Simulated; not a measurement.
# Sb3As: what a guessed cell relaxes into, part 2 of 2

The task: take a trial cell of Sb3As to zero force and stress.

DFT PBE, scalar-relativistic, plane waves, PAW.

### Step 4. Coarse relaxation, continued

The end of the coarse run is made exact in the group found at a tolerance of 0.06 Å and reduced to its primitive cell.

The input, input.yaml:

```yaml
crystal:
  lattice:
    - [5.2298344474, 0.0, 0.0]
    - [0.0, 5.2298344474, 0.0]
    - [0.0, 0.0, 3.6926827104]
  atoms:
    - { symbol: Sb, position: [0.0, 0.0, 0.5] }
    - { symbol: Sb, position: [0.0, 0.5, 0.0] }
    - { symbol: Sb, position: [0.5, 0.0, 0.0] }
    - { symbol: As, position: [0.5, 0.5, 0.5] }
basis:
  ecutwfc: 420
kpoints:
  mp_grid: { grid: [4, 4, 6] }
hamiltonian:
  xc: pbe
scf:
  occupations: { method: gaussian, width: 0.1 }
  lower_state_search: "off"
output:
  forces: true
  stress: true
  eigenvalues: true
relax:
  adjacent_minimum: "off"
  f_tol: 0.04
  max_steps: 70
  cell: { stress_tol: 0.4 }
```

Started as:

```bash
dft run input.yaml --threads 1 --pin off --max-ram 2560MiB --backend cpu --events-out ev --progress --plain --runs-dir out
```

What it wrote, cut to the lines that bear on the results:

```text
Warning: RAYON_NUM_THREADS=1 ignored (pool sized by the plan → 1); use --threads N
[...]
Pseudopotentials: kind: paw
Pseudopotential: Sb, paw, valence charge 15, recommended cutoff 420 eV (normal), Sb.paw
Pseudopotential: As, paw, valence charge 15, recommended cutoff 420 eV (normal), As.paw
Functional definition: PBE
[...]
Crystal: 4 atoms, lattice volume = 100.999 Å³
Basis set: ecut = 420 eV, 2013 PW (Γ), exchange–correlation on 72×72×50 points (8 copies of the dense FFT grid, shifted against one another)
Bands: 36, of which v1, the nominal top of the filled ones, is band 30 counted from 1 (29 counted from 0)
Symmetry: 16 space group operations
Space group: P4/mmm (ITA 123), of the structure as read, at distance tolerance 4.7e-5 Å
k-points: 24 of 96
[...]
SCF iter   1: F=—  HF=-24308.409656 eV  |F-HF|=—  |Δ(HF+E_count)|=         —  Δρ=1.92e-3  dr2=5.28e-3  ethr=1.77e-3  ⟨swp⟩=7.2  Hψ=3527  notcnv=0
[...]
--- Stress (GPa, compression-positive) ---
       -0.052948      -0.000000      -0.000000
       -0.000000      -0.052948       0.000000
       -0.000000       0.000000       0.062924
  P = ⅓ Tr σ = -0.0143 GPa (-0.143 kbar)
--- Band table (eV; the first three rows and the last of 24) ---
[...]
--- Relaxed structure (3 steps of the walk, 3 accepted, 1 SCFs on fresh bases) ---
  F+E_penalty+E_count = -24308.41528462 eV   max|allowed force component| = 3.451e-30 eV/Å   (the final SCF, on the basis selected at the relaxed cell)
  cell:  # Å, volume = 100.1567 Å³
    - [5.185348108883285, 3.6227409464217784e-33, 5.19079299785807e-33]
    - [2.7576087801121e-33, 5.185348108883285, -3.2442456236612936e-34]
    - [3.970542674281136e-33, -2.290697696700655e-34, 3.724981222304773]
  atoms:
    - { symbol: Sb, position: [-1.762892761730323e-34, -2.8194776115801167e-35, 0.4999999999999999] }
    - { symbol: Sb, position: [2.0117548162218335e-34, 0.5, -2.2410482781209326e-36] }
    - { symbol: Sb, position: [0.5, 1.726210782600062e-36, 2.6485116014154863e-36] }
    - { symbol: As, position: [0.5, 0.5, 0.4999999999999999] }
```

It took 25 s on 1 thread of Intel Xeon at 2.70GHz, shared host; peak memory 0.43 GiB.

Relaxation path:

| step | E - E(step 1) (eV/cell) | largest force component (eV/Å) | pressure (GPa) | volume (Å³) |
| --- | --- | --- | --- | --- |
| 1 | 0.0000 | 0.0000 | -0.54 | 101.00 |
| 2 | -0.0079 | 0.0000 | 0.32 | 99.64 |
| 3 | -0.0086 | 0.0000 | -0.01 | 100.16 |
| 4 | -0.0084 | 0.0000 | -0.01 | 100.16 |

Step 1 is the start. Step 4 repeats the geometry before it on a plane-wave basis chosen anew for that cell, so its energy need not be comparable with the rows above.

|  | before | after | change |
| --- | --- | --- | --- |
| a (Å) | 5.230 | 5.185 | -0.9 % |
| b (Å) | 5.230 | 5.185 | -0.9 % |
| c (Å) | 3.693 | 3.725 | +0.9 % |
| volume (Å³/atom) | 25.25 | 25.04 | -0.8 % |
| shortest distance (Å) | 3.201 | 3.192 | -0.3 % |
| space group (0.01 Å) | P4/mmm | P4/mmm | same |

The run keeps the 16 symmetry operations of the start, so it could not have lowered the symmetry.

### Step 5. Full relaxation

The end of the coarse run is made exact in the group found at a tolerance of 0.06 Å and reduced to its primitive cell.

The input, input.yaml:

```yaml
crystal:
  lattice:
    - [5.1853481089, 0.0, 0.0]
    - [0.0, 5.1853481089, 0.0]
    - [0.0, 0.0, 3.7249812223]
  atoms:
    - { symbol: Sb, position: [0.0, 0.0, 0.5] }
    - { symbol: Sb, position: [0.0, 0.5, 0.0] }
    - { symbol: Sb, position: [0.5, 0.0, 0.0] }
    - { symbol: As, position: [0.5, 0.5, 0.5] }
basis:
  ecutwfc: 420
kpoints:
  mp_grid: { grid: [10, 10, 12] }
hamiltonian:
  xc: pbe
scf:
  occupations: { method: gaussian, width: 0.1 }
output:
  forces: true
  stress: true
  eigenvalues: true
relax:
  adjacent_minimum: "off"
  f_tol: 0.01
  max_steps: 80
  cell: { stress_tol: 0.05 }
```

Started as:

```bash
dft run input.yaml --threads 1 --pin off --max-ram 2560MiB --backend cpu --events-out ev --progress --plain --runs-dir out
```

What it wrote, cut to the lines that bear on the results:

```text
Warning: RAYON_NUM_THREADS=1 ignored (pool sized by the plan → 1); use --threads N
[...]
Pseudopotentials: kind: paw
Pseudopotential: Sb, paw, valence charge 15, recommended cutoff 420 eV (normal), Sb.paw
Pseudopotential: As, paw, valence charge 15, recommended cutoff 420 eV (normal), As.paw
Functional definition: PBE
[...]
Crystal: 4 atoms, lattice volume = 100.157 Å³
Basis set: ecut = 420 eV, 1981 PW (Γ), exchange–correlation on 72×72×50 points (8 copies of the dense FFT grid, shifted against one another)
Bands: 36, of which v1, the nominal top of the filled ones, is band 30 counted from 1 (29 counted from 0)
Symmetry: 16 space group operations
Space group: P4/mmm (ITA 123), of the structure as read, at distance tolerance 4.6e-5 Å
k-points: 147 of 1200
[...]
SCF iter   1: F=—  HF=-24308.387808 eV  |F-HF|=—  |Δ(HF+E_count)|=         —  Δρ=1.41e-3  dr2=3.58e-3  ethr=1.77e-3  ⟨swp⟩=7.2  Hψ=21596  notcnv=0
[...]
  atom   3  Sb     0.00000000     0.00000000     0.00000000
  atom   4  As     0.00000000    -0.00000000     0.00000000
[...]
--- Stress (GPa, compression-positive) ---
       -0.018401       0.000000       0.000000
        0.000000      -0.018401       0.000000
        0.000000       0.000000       0.016506
  P = ⅓ Tr σ = -0.0068 GPa (-0.068 kbar)
--- Band table (eV; the first three rows and the last of 147) ---
[...]
--- Relaxed structure (3 steps of the walk, 3 accepted, 1 SCFs on fresh bases) ---
  F+E_penalty+E_count = -24308.38721413 eV   max|allowed force component| = 4.339e-30 eV/Å   (the final SCF, on the basis selected at the relaxed cell)
  cell:  # Å, volume = 101.0486 Å³
    - [5.198817425735477, 2.1504289370515185e-34, 0.0]
    - [2.1504289370515185e-34, 5.198817425735477, 0.0]
    - [0.0, 0.0, 3.7387047247381653]
  atoms:
    - { symbol: Sb, position: [-1.393723066818077e-34, -9.303577531264456e-36, 0.5] }
    - { symbol: Sb, position: [1.2040243904496047e-34, 0.5, 0.0] }
    - { symbol: Sb, position: [0.5, -9.267306273832625e-36, 0.0] }
    - { symbol: As, position: [0.5, 0.5, 0.5] }
```

Run time: 2.1 min. Hardware: 1 thread of Intel Xeon at 2.70GHz, shared host; peak memory 0.67 GiB.

Relaxation path:

```
step  energy from step 1 (eV/cell)  largest force component (eV/Å)  pressure (GPa)  volume (Å³)
   1                        0.0000                          0.0000            0.57       100.16
   2                       -0.0007                          0.0000           -0.34       101.57
   3                       -0.0014                          0.0000           -0.01       101.05
   4                       -0.0016                          0.0000           -0.01       101.05
```

Step 1 is the start. Step 4 repeats the geometry before it on a plane-wave basis chosen anew for that cell, so its energy need not be comparable with the rows above.

|  | before | after | change |
| --- | --- | --- | --- |
| a (Å) | 5.185 | 5.199 | +0.3 % |
| b (Å) | 5.185 | 5.199 | +0.3 % |
| c (Å) | 3.725 | 3.739 | +0.4 % |
| volume (Å³/atom) | 25.04 | 25.26 | +0.9 % |
| shortest distance (Å) | 3.192 | 3.202 | +0.3 % |
| space group (0.01 Å) | P4/mmm | P4/mmm | same |

The run keeps the 16 symmetry operations of the start, so it could not have lowered the symmetry.

### Step 6. Summary of results

The summary covers parts 1 to 2. Changes of volume or cell count from the first structure of part 1.

| quantity | value |
| --- | --- |
| symmetry at the end (tolerance 0.05 Å) | space group P4/mmm (No. 123) |
| conventional cell | a = 5.199 Å, b = 5.199 Å, c = 3.739 Å, α = 90.00°, β = 90.00°, γ = 90.00° |
| volume | 25.26 Å³/atom |
| energy over the elements | +0.30 eV/atom |
| gap on the mesh | none (metal) |

The space group P4/mmm (No. 123) is kept, and the volume per atom shrinks by 14.8 % from the first guess. The formation energy is positive, so the separate elements lie lower. No finished test with a distortion of lower symmetry is shown, so the end may be a saddle point. Unless an input says otherwise, spin-orbit coupling is left out for Sb.
